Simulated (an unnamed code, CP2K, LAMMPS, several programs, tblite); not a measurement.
Energy against volume for Cd3HgS4, ordered on the zincblende lattice (I-42m) with 8 atoms a cell, at fixed shape and fractional coordinates, computed by several methods (PBE and r2SCAN, where shown, with plane waves in the unnamed code); the cell shown is that of r2SCAN. With free coordinates or axes held, a curve is too stiff, and on another method's shape its minimum isn't the method's own volume. Space group I-42m (No. 121), tetragonal; conventional cell a = 5.891 Å, c = 11.783 Å, 25.55 Å³ an atom. Cd is surrounded by 4 S at 2.54 Å; S is surrounded by 3 Cd at 2.54 Å and 1 Hg at 2.57 Å; Hg is surrounded by 4 S at 2.57 Å. No spin polarisation. The prototype was imposed, so other structures may be more stable. Energies count from each curve's lowest point; fits are third-order Birch-Murnaghan.

```cif
data_structure
_symmetry_space_group_name_H-M 'I-42m'
_symmetry_Int_Tables_number 121
_cell_length_a 5.8905
_cell_length_b 5.8905
_cell_length_c 11.7825
_cell_angle_alpha 90.000
_cell_angle_beta 90.000
_cell_angle_gamma 90.000
_cell_volume 408.83
loop_
_atom_site_label
_atom_site_type_symbol
_atom_site_symmetry_multiplicity
_atom_site_Wyckoff_symbol
_atom_site_fract_x
_atom_site_fract_y
_atom_site_fract_z
_atom_site_occupancy
Cd1 Cd 4 d 0.00000 0.50000 0.25000 1
S1 S 8 i 0.24809 0.75191 0.37409 1
Cd2 Cd 2 b 0.50000 0.50000 0.00000 1
Hg1 Hg 2 a 0.00000 0.00000 0.00000 1
```

**Question.** GFN1-xTB (tblite), on the shape of the cell shown, as a cluster of 64 atoms at the zone centre, gives

| V (Å³/atom) | E (meV/atom) |
| --- | --- |
| 22.486 | 96.05 |
| 24.019 | 28.06 |
| 25.552 | 0.00 |
| 27.085 | 1.13 |
| 28.618 | 24.02 |

This method gives a far smaller gap than DFT in a full basis, or none.
What equilibrium volume and bulk modulus follow?

**Answer.** V₀ = 26.23 Å³ an atom and B₀ = 45 GPa.

**Question.** PBE/SZV (CP2K), on the shape of the cell shown, gives

| V (Å³/atom) | E (meV/atom) |
| --- | --- |
| 22.486 | 113.80 |
| 24.019 | 26.76 |
| 25.552 | 0.00 |
| 27.085 | 16.62 |
| 28.618 | 64.38 |

What equilibrium volume and bulk modulus follow?

**Answer.** V₀ = 25.65 Å³ an atom and B₀ = 73 GPa.

GFN2-xTB (tblite), on the shape of the cell shown, as a cluster of 64 atoms at the zone centre:
```tsv
V (Å³/atom)	E (meV/atom)
22.486	136.24
24.019	68.87
25.552	29.19
27.085	5.62
28.618	0.00
```
This method gives a far smaller gap than DFT in a full basis, or none.
The lowest point is an end point, so the minimum isn't bracketed.

PBE, on the shape of its own relaxed cell:
```
V (Å³/atom)  E (meV/atom)
     24.655         17.45
     25.442          4.12
     26.229          0.00
     27.015          3.65
     27.802         13.86
```
V₀ = 26.23 Å³ an atom and B₀ = 53 GPa.

**Question.** CdTeZnSeHgS0.sw (LAMMPS), on the shape of its own relaxed cell, gives
```tsv
V (Å³/atom)	E (meV/atom)
23.414	19.09
24.161	4.58
24.909	0.00
25.656	4.24
26.403	16.33
```
What equilibrium volume and bulk modulus follow?

**Answer.** V₀ = 24.91 Å³ an atom and B₀ = 63 GPa.

Spin-orbit coupling is left out; in compounds of Pb, Bi, Tl or Hg it can lower a gap by up to about 1 eV, split its edges or invert the bands.

Wall times, where recorded: PBE single point in the unnamed code (5 runs, 8 atoms), 15 to 17 s each on 2 threads. They ran on Arm Neoverse V1. The hosts were shared with other jobs. The unnamed code was a development build.
